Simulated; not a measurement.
# MgI3: a trial structure relaxed

Aim: relax MgI3 from this start, ReO3 type (Pm-3m, No. 221), and see where it ends.

Computed with an electronic-structure code (DFT PBE, scalar-relativistic, plane waves, PAW, unless a step's input says otherwise).

## (1) The starting structure

It takes space group Pm-3m (No. 221, cubic). The conventional cell has a = 6.142 Å, b = 6.142 Å, c = 6.142 Å, α = 90.00°, β = 90.00°, γ = 90.00°. Mg (site symmetry m-3m) is surrounded by 6 I at 3.07 Å. Around I (site symmetry 4/mmm) lie 2 Mg at 3.07 Å.

As a file:

```
Mg I
1.0
     6.14216    0.00000    0.00000
     0.00000    6.14216    0.00000
     0.00000    0.00000    6.14216
Mg I
1 3
Direct
  0.00000 0.00000 0.00000
  0.50000 0.00000 0.00000
  0.00000 0.50000 0.00000
  0.00000 0.00000 0.50000
```

## (2) Probe: one point at the start

input.yaml

```yaml
crystal:
  lattice:
    - [6.1421569006, 0.0, 0.0]
    - [0.0, 6.1421569006, 0.0]
    - [0.0, 0.0, 6.1421569006]
  atoms:
    - { symbol: Mg, position: [0.0, 0.0, 0.0] }
    - { symbol: I, position: [0.5, 0.0, 0.0] }
    - { symbol: I, position: [0.0, 0.5, 0.0] }
    - { symbol: I, position: [0.0, 0.0, 0.5] }
basis:
  ecutwfc: 420
kpoints:
  mp_grid: { grid: [4, 4, 4] }
hamiltonian:
  xc: pbe
scf:
  occupations: { method: gaussian, width: 0.1 }
  lower_state_search: "off"
output:
  forces: true
  stress: true
  eigenvalues: true
```

Started as:

```console
$ dft run input.yaml --threads 1 --pin off --max-ram 2560MiB --backend cpu --events-out ev --progress --plain --runs-dir out
```

Standard output, cut to the lines that bear on the results:

```text
Warning: RAYON_NUM_THREADS=1 ignored (pool sized by the plan → 1); use --threads N
[...]
Pseudopotentials: kind: paw
Pseudopotential: Mg, paw, valence charge 10, recommended cutoff 420 eV (normal), Mg.paw
Pseudopotential: I, paw, valence charge 17, recommended cutoff 420 eV (normal), I.paw
Functional definition: PBE
[...]
Crystal: 4 atoms, lattice volume = 231.720 Å³
Basis set: ecut = 420 eV, 4553 PW (Γ), exchange–correlation on 90×90×90 points (8 copies of the dense FFT grid, shifted against one another)
Bands: 37, of which v1, the nominal top of the filled ones, is band 31 counted from 1 (30 counted from 0)
Symmetry: 48 space group operations
Space group: Pm-3m (ITA 221), of the structure as read, at distance tolerance 6.1e-5 Å
k-points: 10 of 64
[...]
SCF iter   1: F=—  HF=-24464.289031 eV  |F-HF|=—  |Δ(HF+E_count)|=         —  Δρ=1.11e-3  dr2=7.41e-3  ethr=1.77e-3  ⟨swp⟩=10.0  Hψ=1784  notcnv=0  defer=2
[...]
SCF iter   6: F=-24464.291498 eV  HF=-24464.291498 eV  |F-HF|=4.09e-9  |Δ(HF+E_count)|=   1.72e-7  Δρ=3.48e-6  dr2=2.54e-8  ethr=1.64e-10  ⟨swp⟩=10.8  Hψ=1991  notcnv=0
[...]
SCF converged after 6 iterations
Free energy (F): -24464.291498 eV
[...]
E sigma→0 (E₀):  -24464.266012 eV
Entropy (-TS):   -0.050972 eV (-12.743 meV/atom)
Fermi energy:    0.409982 eV
[...]
--- Forces (eV/Å), atoms counted from 1 ---
  atom   1  Mg     0.00000000     0.00000000    -0.00000000
  atom   2  I      0.00000000    -0.00000000    -0.00000000
  atom   3  I      0.00000000    -0.00000000     0.00000000
  atom   4  I      0.00000000     0.00000000     0.00000000
[...]
--- Stress (GPa, compression-positive) ---
       -2.009471       0.000000      -0.000000
       -0.000000      -2.009471       0.000000
        0.000000       0.000000      -2.009471
  P = ⅓ Tr σ = -2.0095 GPa (-20.095 kbar)
--- Band table (eV; the first three rows and the last of 10) ---
[...]
```

Wall time 2.6 s (1 thread of Intel Xeon 6975P-C (Granite Rapids), shared host); peak memory 0.49 GiB.

The probe gives pressure -2.0 GPa, largest force 0.00 eV/Å, gap on this mesh none (metal). The gap decides the next run's mesh: 8×8×8 points.

## (3) Relaxing cell and atoms

input.yaml, as its differences from that of step 2:

```diff
@@ -13,3 +13,3 @@
 kpoints:
-  mp_grid: { grid: [4, 4, 4] }
+  mp_grid: { grid: [8, 8, 8] }
 hamiltonian:
@@ -18,3 +18,2 @@
   occupations: { method: gaussian, width: 0.1 }
-  lower_state_search: "off"
 output:
@@ -23 +22,6 @@
   eigenvalues: true
+relax:
+  adjacent_minimum: "off"
+  f_tol: 0.01
+  max_steps: 80
+  cell: { stress_tol: 0.05 }
```

Started as:

```console
$ dft run input.yaml --threads 1 --pin off --max-ram 2560MiB --backend cpu --events-out ev --progress --plain --runs-dir out
```

Standard output:

```text
Warning: RAYON_NUM_THREADS=1 ignored (pool sized by the plan → 1); use --threads N
Engine: dft, x86_64-unknown-linux-gnu
[... 4 set-up lines as earlier in the session ...]
  parameter kappa = 0.804
  parameter beta = 0.06672455060314922
  exchange = pbe_x(kappa = kappa, mu = beta*pi^2/3)
  correlation = pbe_c(beta = beta)
Crystal: 4 atoms, lattice volume = 231.720 Å³
Basis set: ecut = 420 eV, 4553 PW (Γ), exchange–correlation on 90×90×90 points (8 copies of the dense FFT grid, shifted against one another)
Bands: 37, of which v1, the nominal top of the filled ones, is band 31 counted from 1 (30 counted from 0)
[... 2 set-up lines as earlier in the session ...]
k-points: 35 of 512
Non-local potential: Mg, projectors of the file, l = 0: 3, l = 1: 2, l = 2: 1
Non-local potential: I, projectors of the file, l = 0: 2, l = 1: 2, l = 2: 2, l = 3: 2
PAW form: soft (Blöchl's): semilocal exchange-correlation on the pseudo side does not see the compensation charge
PAW one-centre angular grid: Mg, 110 points (default); XC on 64 Gauss nodes
PAW one-centre angular grid: I, 590 points (default); XC on 64 Gauss nodes
Initial density: superposition of atomic densities (neutral atoms: chi_scale 0, normalization atom), corrected by the library's trained network
Initial wavefunctions: pseudopotential atomic-orbital guess
Functional: x = pbe(κ = 0.804, μ = 0.2195149727645171), c = pbe(β = 0.06672455060314922)
SCF iter   1: F=—  HF=-24464.308146 eV  |F-HF|=—  |Δ(HF+E_count)|=         —  Δρ=1.14e-3  dr2=7.89e-3  ethr=1.77e-3  ⟨swp⟩=9.7  Hψ=6257  notcnv=0  defer=6
preconditioner: auto → LDOS  [metal: Δε(μ)=0.066 eV  Ē_g=9.251 eV  σ=0.100 eV  W_gap=0.34  n_scr=32 (ndim 8)  ℏωp=11.7 eV  f_vac=0.321  D(μ)=6.10/eV (n_scr^D=32)  β→1.0]
SCF iter   2: F=—  HF=-24464.310450 eV  |F-HF|=—  |Δ(HF+E_count)|=   2.30e-3  Δρ=5.08e-4  dr2=4.81e-4  ethr=1.29e-5  ⟨swp⟩=3.9  Hψ=2896  notcnv=0  defer=40
SCF iter   3: F=—  HF=-24464.310408 eV  |F-HF|=—  |Δ(HF+E_count)|=   4.15e-5  Δρ=2.14e-4  dr2=1.54e-4  ethr=7.89e-7  ⟨swp⟩=2.0  Hψ=2283  notcnv=0  defer=40
SCF iter   4: F=—  HF=-24464.310345 eV  |F-HF|=—  |Δ(HF+E_count)|=   6.31e-5  Δρ=4.24e-5  dr2=3.92e-6  ethr=2.53e-7  ⟨swp⟩=2.0  Hψ=2283  notcnv=0  defer=40
SCF iter   5: F=—  HF=-24464.310343 eV  |F-HF|=—  |Δ(HF+E_count)|=   1.55e-6  Δρ=1.37e-5  dr2=5.12e-7  ethr=6.42e-9  ⟨swp⟩=2.0  Hψ=2347  notcnv=0  defer=40
SCF iter   6: F=-24464.310343 eV  HF=-24464.310343 eV  |F-HF|=1.80e-9  |Δ(HF+E_count)|=   5.87e-8  Δρ=2.71e-6  dr2=1.22e-8  ethr=1.64e-10  ⟨swp⟩=12.9  Hψ=6133  notcnv=0
SCF 1 converged in 6 iterations: F = -24464.310343 eV  dr2 = 1.22e-8
relax step   1: F+E_penalty+E_count = -24464.31034339 eV  Δ(F+E_penalty+E_count) = +0.000e0 eV  max|allowed force component| = 7.678e-29 eV/Å  Δτ_max = 0.0000 Å  P = -2.060 GPa  Ω = 231.720 Å³  (6 SCF iters, dr2 threshold 1.00e-7 eV, accepted)
Crystal: 4 atoms, lattice volume = 212.562 Å³
Basis set: ecut = 420 eV, 4139 PW (Γ), exchange–correlation on 90×90×90 points (8 copies of the dense FFT grid, shifted against one another)
Initial density: handed on by an earlier stage of this run
Initial wavefunctions: those handed on with the density
iter 1 solved again at ethr=4.03e-5 eV; its pass at ethr=3.10e-3 eV (dr2=2.46e-2 eV) is discarded
SCF iter   1: F=—  HF=-24464.533280 eV  |F-HF|=—  |Δ(HF+E_count)|=         —  Δρ=1.98e-3  dr2=2.62e-2  ethr=4.03e-5  ⟨swp⟩=1.9  Hψ=6777  notcnv=0
preconditioner: auto → LDOS  [metal: Δε(μ)=0.082 eV  Ē_g=9.474 eV  σ=0.100 eV  W_gap=0.38  n_scr=32 (ndim 8)  ℏωp=12.2 eV  f_vac=0.299  D(μ)=4.97/eV (n_scr^D=26)  β→1.0]
SCF iter   2: F=—  HF=-24464.522126 eV  |F-HF|=—  |Δ(HF+E_count)|=   1.12e-2  Δρ=1.12e-3  dr2=4.67e-3  ethr=4.03e-5  ⟨swp⟩=3.0  Hψ=2923  notcnv=0
SCF iter   3: F=—  HF=-24464.519858 eV  |F-HF|=—  |Δ(HF+E_count)|=   2.27e-3  Δρ=1.47e-4  dr2=2.82e-5  ethr=7.66e-6  ⟨swp⟩=2.0  Hψ=2497  notcnv=0
SCF iter   4: F=—  HF=-24464.519918 eV  |F-HF|=—  |Δ(HF+E_count)|=   6.05e-5  Δρ=4.56e-5  dr2=3.99e-6  ethr=4.62e-8  ⟨swp⟩=2.0  Hψ=2336  notcnv=0
SCF iter   5: F=—  HF=-24464.519921 eV  |F-HF|=—  |Δ(HF+E_count)|=   3.22e-6  Δρ=1.45e-5  dr2=4.24e-7  ethr=6.54e-9  ⟨swp⟩=2.0  Hψ=2279  notcnv=0
SCF iter   6: F=-24464.519922 eV  HF=-24464.519922 eV  |F-HF|=2.38e-9  |Δ(HF+E_count)|=   4.10e-7  Δρ=2.88e-6  dr2=2.30e-8  ethr=6.56e-10  ⟨swp⟩=7.9  Hψ=5379  notcnv=0
SCF 2 converged in 6 iterations: F = -24464.519922 eV  dr2 = 2.30e-8
relax step   2: F+E_penalty+E_count = -24464.51992184 eV  Δ(F+E_penalty+E_count) = -2.096e-1 eV  max|allowed force component| = 7.520e-29 eV/Å  Δτ_max = 0.0000 Å  P = -1.357 GPa  Ω = 212.562 Å³  energy of the carried Pulay correction = +1.060e-3 eV  (6 SCF iters, dr2 threshold 4.00e-7 eV, accepted)
Crystal: 4 atoms, lattice volume = 183.413 Å³
Basis set: ecut = 420 eV, 3695 PW (Γ), exchange–correlation on 90×90×90 points (8 copies of the dense FFT grid, shifted against one another)
iter 1 solved again at ethr=1.27e-4 eV; its pass at ethr=3.10e-3 eV (dr2=7.75e-2 eV) is discarded
SCF iter   1: F=—  HF=-24464.633930 eV  |F-HF|=—  |Δ(HF+E_count)|=         —  Δρ=3.75e-3  dr2=8.11e-2  ethr=1.27e-4  ⟨swp⟩=1.4  Hψ=7005  notcnv=0
preconditioner: auto → LDOS  [metal: Δε(μ)=0.033 eV  Ē_g=9.875 eV  σ=0.100 eV  W_gap=0.18  n_scr=32 (ndim 8)  ℏωp=13.1 eV  f_vac=0.259  D(μ)=3.62/eV (n_scr^D=18)  β→1.0]
SCF iter   2: F=—  HF=-24464.599718 eV  |F-HF|=—  |Δ(HF+E_count)|=   3.42e-2  Δρ=2.15e-3  dr2=1.52e-2  ethr=1.27e-4  ⟨swp⟩=3.4  Hψ=3113  notcnv=0  defer=2
SCF iter   3: F=—  HF=-24464.592028 eV  |F-HF|=—  |Δ(HF+E_count)|=   7.69e-3  Δρ=2.73e-4  dr2=9.77e-5  ethr=2.50e-5  ⟨swp⟩=2.0  Hψ=2728  notcnv=0  defer=25
SCF iter   4: F=—  HF=-24464.592118 eV  |F-HF|=—  |Δ(HF+E_count)|=   8.95e-5  Δρ=8.81e-5  dr2=1.64e-5  ethr=1.60e-7  ⟨swp⟩=2.0  Hψ=2281  notcnv=0  defer=25
SCF iter   5: F=—  HF=-24464.592122 eV  |F-HF|=—  |Δ(HF+E_count)|=   4.04e-6  Δρ=3.83e-5  dr2=2.04e-6  ethr=2.69e-8  ⟨swp⟩=2.0  Hψ=1639  notcnv=0  defer=25
SCF iter   6: F=-24464.592123 eV  HF=-24464.592123 eV  |F-HF|=2.03e-8  |Δ(HF+E_count)|=   1.43e-6  Δρ=7.92e-6  dr2=1.54e-7  ethr=6.56e-10  ⟨swp⟩=11.5  Hψ=5884  notcnv=0
SCF 3 converged in 6 iterations: F = -24464.592123 eV  dr2 = 1.54e-7
relax step   3: F+E_penalty+E_count = -24464.59212314 eV  Δ(F+E_penalty+E_count) = -7.220e-2 eV  max|allowed force component| = 1.459e-29 eV/Å  Δτ_max = 0.0000 Å  P = +0.903 GPa  Ω = 183.413 Å³  energy of the carried Pulay correction = +2.862e-3 eV  (6 SCF iters, dr2 threshold 4.00e-7 eV, accepted)
Crystal: 4 atoms, lattice volume = 194.045 Å³
Basis set: ecut = 420 eV, 3791 PW (Γ), exchange–correlation on 90×90×90 points (8 copies of the dense FFT grid, shifted against one another)
iter 1 solved again at ethr=2.15e-5 eV; its pass at ethr=3.10e-3 eV (dr2=1.31e-2 eV) is discarded
SCF iter   1: F=—  HF=-24464.621846 eV  |F-HF|=—  |Δ(HF+E_count)|=         —  Δρ=1.47e-3  dr2=1.42e-2  ethr=2.15e-5  ⟨swp⟩=2.0  Hψ=6796  notcnv=0
preconditioner: auto → LDOS  [metal: Δε(μ)=0.109 eV  Ē_g=9.802 eV  σ=0.100 eV  W_gap=0.46  n_scr=32 (ndim 8)  ℏωp=12.8 eV  f_vac=0.279  D(μ)=4.26/eV (n_scr^D=26)  β→1.0]
SCF iter   2: F=—  HF=-24464.615476 eV  |F-HF|=—  |Δ(HF+E_count)|=   6.37e-3  Δρ=8.02e-4  dr2=2.03e-3  ethr=2.15e-5  ⟨swp⟩=2.8  Hψ=2633  notcnv=0
SCF iter   3: F=—  HF=-24464.614502 eV  |F-HF|=—  |Δ(HF+E_count)|=   9.74e-4  Δρ=1.25e-4  dr2=2.19e-5  ethr=3.33e-6  ⟨swp⟩=2.0  Hψ=2430  notcnv=0
SCF iter   4: F=—  HF=-24464.614561 eV  |F-HF|=—  |Δ(HF+E_count)|=   5.93e-5  Δρ=3.83e-5  dr2=3.27e-6  ethr=3.59e-8  ⟨swp⟩=2.0  Hψ=2247  notcnv=0
SCF iter   5: F=-24464.614563 eV  HF=-24464.614563 eV  |F-HF|=6.39e-8  |Δ(HF+E_count)|=   1.33e-6  Δρ=8.68e-6  dr2=1.63e-7  ethr=6.56e-10  ⟨swp⟩=6.7  Hψ=6603  notcnv=0
SCF 4 converged in 5 iterations: F = -24464.614563 eV  dr2 = 1.63e-7
relax step   4: F+E_penalty+E_count = -24464.61456290 eV  Δ(F+E_penalty+E_count) = -2.244e-2 eV  max|allowed force component| = 1.512e-29 eV/Å  Δτ_max = 0.0000 Å  P = -0.151 GPa  Ω = 194.045 Å³  energy of the carried Pulay correction = +2.176e-3 eV  (5 SCF iters, dr2 threshold 4.00e-7 eV, accepted)
Crystal: 4 atoms, lattice volume = 192.522 Å³
iter 1 solved again at ethr=3.42e-7 eV; its pass at ethr=3.10e-3 eV (dr2=2.08e-4 eV) is discarded
SCF iter   1: F=—  HF=-24464.615556 eV  |F-HF|=—  |Δ(HF+E_count)|=         —  Δρ=2.05e-4  dr2=2.61e-4  ethr=3.42e-7  ⟨swp⟩=3.0  Hψ=6461  notcnv=0
preconditioner: auto → LDOS  [metal: Δε(μ)=0.109 eV  Ē_g=9.800 eV  σ=0.100 eV  W_gap=0.44  n_scr=32 (ndim 8)  ℏωp=12.8 eV  f_vac=0.277  D(μ)=4.10/eV (n_scr^D=26)  β→1.0]
SCF iter   2: F=—  HF=-24464.615444 eV  |F-HF|=—  |Δ(HF+E_count)|=   1.12e-4  Δρ=1.14e-4  dr2=4.33e-5  ethr=3.42e-7  ⟨swp⟩=2.9  Hψ=2422  notcnv=0
SCF iter   3: F=—  HF=-24464.615478 eV  |F-HF|=—  |Δ(HF+E_count)|=   3.45e-5  Δρ=1.53e-5  dr2=3.13e-7  ethr=7.10e-8  ⟨swp⟩=2.0  Hψ=2359  notcnv=0
SCF iter   4: F=-24464.615479 eV  HF=-24464.615479 eV  |F-HF|=9.03e-9  |Δ(HF+E_count)|=   1.12e-7  Δρ=4.74e-6  dr2=4.75e-8  ethr=9.39e-11  ⟨swp⟩=8.6  Hψ=6376  notcnv=0
SCF 5 converged in 4 iterations: F = -24464.615479 eV  dr2 = 4.75e-8
relax step   5: F+E_penalty+E_count = -24464.61547857 eV  Δ(F+E_penalty+E_count) = -9.157e-4 eV  max|allowed force component| = 1.032e-29 eV/Å  Δτ_max = 0.0000 Å  P = -0.020 GPa  Ω = 192.522 Å³  energy of the carried Pulay correction = +2.273e-3 eV  (4 SCF iters, dr2 threshold 5.73e-8 eV, accepted)
Basis set: ecut = 420 eV, 3791 PW (Γ), exchange–correlation on 80×80×80 points (8 copies of the dense FFT grid, shifted against one another)
Initial wavefunctions: pseudopotential atomic-orbital guess (no wavefunctions were taken with the density)
iter 1 solved again at ethr=3.14e-7 eV; its pass at ethr=3.10e-3 eV (dr2=1.91e-4 eV) is discarded
SCF iter   1: F=—  HF=-24464.613195 eV  |F-HF|=—  |Δ(HF+E_count)|=         —  Δρ=9.37e-5  dr2=2.48e-6  ethr=3.14e-7  ⟨swp⟩=3.3  Hψ=9465  notcnv=0
preconditioner: auto → LDOS  [metal: Δε(μ)=0.109 eV  Ē_g=9.803 eV  σ=0.100 eV  W_gap=0.45  n_scr=32 (ndim 8)  ℏωp=12.8 eV  f_vac=0.277  D(μ)=4.11/eV (n_scr^D=26)  β→1.0]
SCF iter   2: F=—  HF=-24464.613279 eV  |F-HF|=—  |Δ(HF+E_count)|=   8.42e-5  Δρ=2.09e-5  dr2=5.69e-7  ethr=4.07e-9  ⟨swp⟩=2.0  Hψ=2382  notcnv=0
SCF iter   3: F=—  HF=-24464.613279 eV  |F-HF|=—  |Δ(HF+E_count)|=   4.15e-7  Δρ=4.08e-6  dr2=2.14e-8  ethr=9.32e-10  ⟨swp⟩=2.0  Hψ=2324  notcnv=0
SCF iter   4: F=—  HF=-24464.613279 eV  |F-HF|=—  |Δ(HF+E_count)|=   4.57e-9  Δρ=6.31e-7  dr2=6.37e-10  ethr=3.51e-11  ⟨swp⟩=2.0  Hψ=2333  notcnv=0
SCF iter   5: F=-24464.613279 eV  HF=-24464.613279 eV  |F-HF|=0.00e0  |Δ(HF+E_count)|=  7.28e-12  Δρ=9.57e-8  dr2=1.99e-11  ethr=1.00e-12  ⟨swp⟩=7.2  Hψ=7291  notcnv=0
SCF 6 converged in 5 iterations: F = -24464.613279 eV  dr2 = 1.99e-11
relax step   6: F+E_penalty+E_count = -24464.61327855 eV  Δ(F+E_penalty+E_count) = +2.200e-3 eV  max|allowed force component| = 5.859e-30 eV/Å  Δτ_max = 0.0000 Å  P = -0.024 GPa  Ω = 192.522 Å³  stress off target by 2.36e-2 GPa  SCF on the basis re-selected at this cell (its energy is not comparable with the rows above)  (5 SCF iters)
basis re-selected at this cell: Δ(F+E_penalty+E_count) = +2.200e-3 eV, ΔP = -0.004 GPa vs the last step (what re-selecting the basis moved, of the pressure what is left beyond the Pulay correction that the steps carried, after the strain that the cell walked since its last selection, with what the two solves' SCF thresholds leave and, on support functions, any second-order correction that the steps lacked; it is no measure of the basis error at this ecutwfc). The dense FFT grid was sized anew with the basis: this SCF ran on 40×40×40 points, the steps before it on 45×45×45, so part of this shift can come from that change (see relax.cell in the input reference). This SCF's stress stands 2.36e-2 GPa from its target on what of the cell is left free (relax.cell.stress_tol is 5.00e-2 GPa) and its largest allowed force component is 5.86e-30 eV/Å (relax.f_tol is 1.00e-2 eV/Å): within both
SCF converged after 5 iterations
Free energy (F): -24464.613279 eV
Harris-Foulkes:  -24464.613279 eV  (|F-HF|=0.00e0)
Internal energy: -24464.592706 eV  (E = F + TS)
E sigma→0 (E₀):  -24464.602992 eV
Entropy (-TS):   -0.020572 eV (-5.143 meV/atom)
Fermi energy:    1.954586 eV
--- Per-component energies (eV) ---
  E_band       = -1691.896870
  E_kinetic    = 640.368393
  E_local      = -9489.024229  (includes V_loc(G=0)·N_el)
  E_nonlocal   = -177.207587
  E_hartree    = 4516.480309
  E_xc         = -411.079426
  E_vxc        = -420.277096  (∫ρ·V_xc dr)
  E_paw        = -14741.591088  (= ΣΔE_a)
  E_vpaw       = -1278.716517  (= ΣTr[D̂ρ^β])
  E_aug_tail   = -0.000055  (compensation charges beyond the density's cutoff)
  E_ewald      = -4802.539022
  E_smearing   = -0.020572  (= −TS)
  E_closure    = -0.000000  (closes the sum)
  Σ components = -24464.613279   (vs F -24464.613279, Δ=0.00e0)
--- Forces (eV/Å), atoms counted from 1 ---
  atom   1  Mg    -0.00000000     0.00000000    -0.00000000
  atom   2  I     -0.00000000    -0.00000000     0.00000000
  atom   3  I     -0.00000000    -0.00000000     0.00000000
  atom   4  I      0.00000000     0.00000000    -0.00000000
  max |Σ_I F_I| component: 2.88e-30 eV/Å
--- Stress (GPa, compression-positive) ---
       -0.023628      -0.000000       0.000000
       -0.000000      -0.023628       0.000000
        0.000000       0.000000      -0.023628
  P = ⅓ Tr σ = -0.0236 GPa (-0.236 kbar)
--- Band table (eV; the first three rows and the last of 35) ---
  k-point 0: bands = ["-73.7000", "-41.8528", "-41.8520", "-41.8520", "-41.8299", "-41.8299", "-41.8299", "-41.8283", "-41.8283", "-41.8283", "-41.7832", "-41.7832", "-41.7832", "-41.7829", "-41.7829", "-41.7821", "-40.4537", "-40.4537", "-40.4537", "-9.8997", "-9.0797", "-9.0797", "-0.9137", "-0.9137", "-0.9137", "1.4374", "1.4374", "1.4374", "1.7483", "1.7483", "1.7483", "3.5065", "7.0116", "7.9987", "7.9987", "7.9987", "8.9254"]
  k-point 1: bands = ["-73.7000", "-41.8528", "-41.8521", "-41.8520", "-41.8299", "-41.8298", "-41.8298", "-41.8283", "-41.8283", "-41.8283", "-41.7832", "-41.7832", "-41.7832", "-41.7829", "-41.7828", "-41.7822", "-40.4537", "-40.4537", "-40.4535", "-9.8750", "-9.1088", "-9.0789", "-0.8929", "-0.8835", "-0.8835", "1.3976", "1.3976", "1.4117", "1.5362", "1.7085", "1.7085", "3.8047", "7.1667", "8.0275", "8.1923", "8.1923", "8.9568"]
  k-point 2: bands = ["-73.7000", "-41.8529", "-41.8523", "-41.8520", "-41.8299", "-41.8296", "-41.8296", "-41.8285", "-41.8285", "-41.8283", "-41.7832", "-41.7832", "-41.7832", "-41.7829", "-41.7828", "-41.7822", "-40.4537", "-40.4537", "-40.4532", "-9.8060", "-9.1886", "-9.0771", "-0.8320", "-0.8040", "-0.8040", "1.1350", "1.2605", "1.2605", "1.3514", "1.6541", "1.6541", "4.4756", "7.5673", "8.1021", "8.7169", "8.7169", "8.9911"]
  k-point 34: bands = ["-73.7000", "-41.8530", "-41.8530", "-41.8530", "-41.8292", "-41.8292", "-41.8292", "-41.8290", "-41.8290", "-41.8290", "-41.7834", "-41.7831", "-41.7831", "-41.7826", "-41.7826", "-41.7826", "-40.4528", "-40.4528", "-40.4528", "-9.3351", "-9.3351", "-9.3351", "-2.7192", "-0.0038", "-0.0038", "-0.0038", "1.1184", "1.1184", "2.2572", "2.2572", "2.2572", "6.7967", "6.7967", "6.7967", "7.4170", "9.6716", "10.9955"]
--- Relaxed structure (5 steps of the walk, 5 accepted, 1 SCFs on fresh bases) ---
  F+E_penalty+E_count = -24464.61327855 eV   max|allowed force component| = 5.859e-30 eV/Å   (the final SCF, on the basis selected at the relaxed cell)
  cell:  # Å, volume = 192.5217 Å³
    - [5.7742183390283435, -5.66544391973912e-33, 1.925929944387236e-33]
    - [-5.66544391973912e-33, 5.7742183390283435, 1.2839532962581571e-33]
    - [1.925929944387236e-33, 1.2839532962581571e-33, 5.7742183390283435]
  atoms:
    - { symbol: Mg, position: [-3.318501775193985e-34, 1.7245757256839424e-34, 9.149539497686356e-47] }
    - { symbol: I, position: [0.5, -7.838980571162017e-35, 1.0451974094992092e-35] }
    - { symbol: I, position: [3.6843208685134375e-34, 0.5, 3.1355922285430176e-35] }
    - { symbol: I, position: [1.2803668266591636e-34, -5.748585752430953e-35, 0.5] }
```

Wall time 48 s (1 thread of Intel Xeon 6975P-C (Granite Rapids), shared host); peak memory 0.62 GiB.

The steps of the relaxation:

| step | E - E(step 1) (eV/cell) | largest force component (eV/Å) | pressure (GPa) | volume (Å³) |
| --- | --- | --- | --- | --- |
| 1 | 0.0000 | 0.0000 | -2.06 | 231.72 |
| 2 | -0.2096 | 0.0000 | -1.36 | 212.56 |
| 3 | -0.2818 | 0.0000 | 0.90 | 183.41 |
| 4 | -0.3042 | 0.0000 | -0.15 | 194.04 |
| 5 | -0.3051 | 0.0000 | -0.02 | 192.52 |
| 6 | -0.3029 | 0.0000 | -0.02 | 192.52 |

Step 1 is the start. Step 6 repeats the geometry before it on a plane-wave basis chosen anew for that cell, so its energy need not be comparable with the rows above.

|  | before | after | change |
| --- | --- | --- | --- |
| a (Å) | 6.142 | 5.774 | -6.0 % |
| b (Å) | 6.142 | 5.774 | -6.0 % |
| c (Å) | 6.142 | 5.774 | -6.0 % |
| volume (Å³/atom) | 57.93 | 48.13 | -16.9 % |
| shortest distance (Å) | 3.071 | 2.887 | -6.0 % |
| space group (0.01 Å) | Pm-3m | Pm-3m | same |

Forces and stress were held to the start's 48 operations: a distortion of lower symmetry was not tested.

[end of part 1 of 2]
